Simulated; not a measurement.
# Ba3GaSi2: one candidate of a structure search

Where does this trial cell of Ba3GaSi2 go when cell and atoms are let free?

Program: an electronic-structure code. Level of theory: DFT PBE, scalar-relativistic, plane waves, PAW. These are calculated values, not measurements.

### Step 1. The starting structure

Symmetry: P6/mmm, No. 191, hexagonal system. The conventional cell has a = 6.560 Å, b = 6.560 Å, c = 3.911 Å, α = 90.00°, β = 90.00°, γ = 120.00°. Ba (site symmetry mmm) is surrounded by 4 Si at 2.72 Å. Ga (site symmetry 6/mmm) has 6 Si at 3.79 Å and 12 Ba at 3.82 Å and 2 Ga at 3.91 Å as nearest neighbours. 

Structure file:

```xyz
6
Lattice="6.5598 0.0000 0.0000 -3.2799 5.6809 0.0000 0.0000 0.0000 3.9114" Properties=species:S:1:pos:R:3 pbc="T T T"
Ba    3.2799    0.0000    1.9557
Ba    1.6399    2.8405    1.9557
Ba   -1.6399    2.8405    1.9557
Ga    0.0000    0.0000    0.0000
Si    0.0000    3.7873    0.0000
Si    3.2799    1.8936    0.0000
```

A structure generator made this guess: species swapped into a database cell of TbCo3B2 (P6/mmm, No. 191), with Ga on the Tb sites, Ba on the Co sites and Si on the B sites. The dimensions are guesses.

### Step 2. Probe: one point on a coarse mesh

The input, input.yaml:

```yaml
crystal:
  lattice:
    - [6.5597876, 0.0, 0.0]
    - [-3.2798938, 5.6809427, 0.0]
    - [0.0, 0.0, 3.91144102]
  atoms:
    - { symbol: Ba, position: [0.5, 0.0, 0.5] }
    - { symbol: Ba, position: [0.5, 0.5, 0.5] }
    - { symbol: Ba, position: [0.0, 0.5, 0.5] }
    - { symbol: Ga, position: [0.0, 0.0, 0.0] }
    - { symbol: Si, position: [0.33333333, 0.66666667, 0.0] }
    - { symbol: Si, position: [0.66666667, 0.33333333, 0.0] }
basis:
  ecutwfc: 420
kpoints:
  mp_grid: { grid: [3, 3, 4] }
hamiltonian:
  xc: pbe
scf:
  occupations: { method: gaussian, width: 0.1 }
  lower_state_search: "off"
output:
  forces: true
  stress: true
  eigenvalues: true
```

Command:

```bash
dft run input.yaml --threads 1 --pin off --max-ram 2048MiB --backend cpu --events-out ev --progress --plain --runs-dir out
```

What it wrote, shortened:

```text
[...]
SCF converged after 7 iterations
Free energy (F): -22895.797332 eV
[...]
E sigma→0 (E₀):  -22895.779188 eV
Entropy (-TS):   -0.036288 eV (-6.048 meV/atom)
Fermi energy:    11.144277 eV
[...]
--- Forces (eV/Å), atoms counted from 1 ---
  atom   1  Ba     0.00000000     0.00000000     0.00000000
  atom   2  Ba    -0.00000000     0.00000000     0.00000000
  atom   3  Ba    -0.00000000     0.00000000     0.00000000
  atom   4  Ga     0.00000000     0.00000000     0.00000000
  atom   5  Si    -0.00000000    -0.00000000     0.00000000
  atom   6  Si     0.00000000     0.00000000    -0.00000000
[...]
--- Stress (GPa, compression-positive) ---
       23.116874      -0.000000      -0.000000
        0.000000      23.116874       0.000000
       -0.000000       0.000000      35.908394
  P = ⅓ Tr σ = 27.3807 GPa (273.807 kbar)
--- Band table (eV; the first three rows and the last of 9) ---
[...]
```

Wall time 2.6 s (1 thread of INTEL XEON PLATINUM 8581C at 2.30GHz (Emerald Rapids), shared host); peak memory 0.46 GiB.

From the probe: pressure 27.4 GPa, largest force 0.00 eV/Å, gap on this mesh none (metal). A cheap, loose relaxation comes first.

(Part 1 of 3 ends here.)
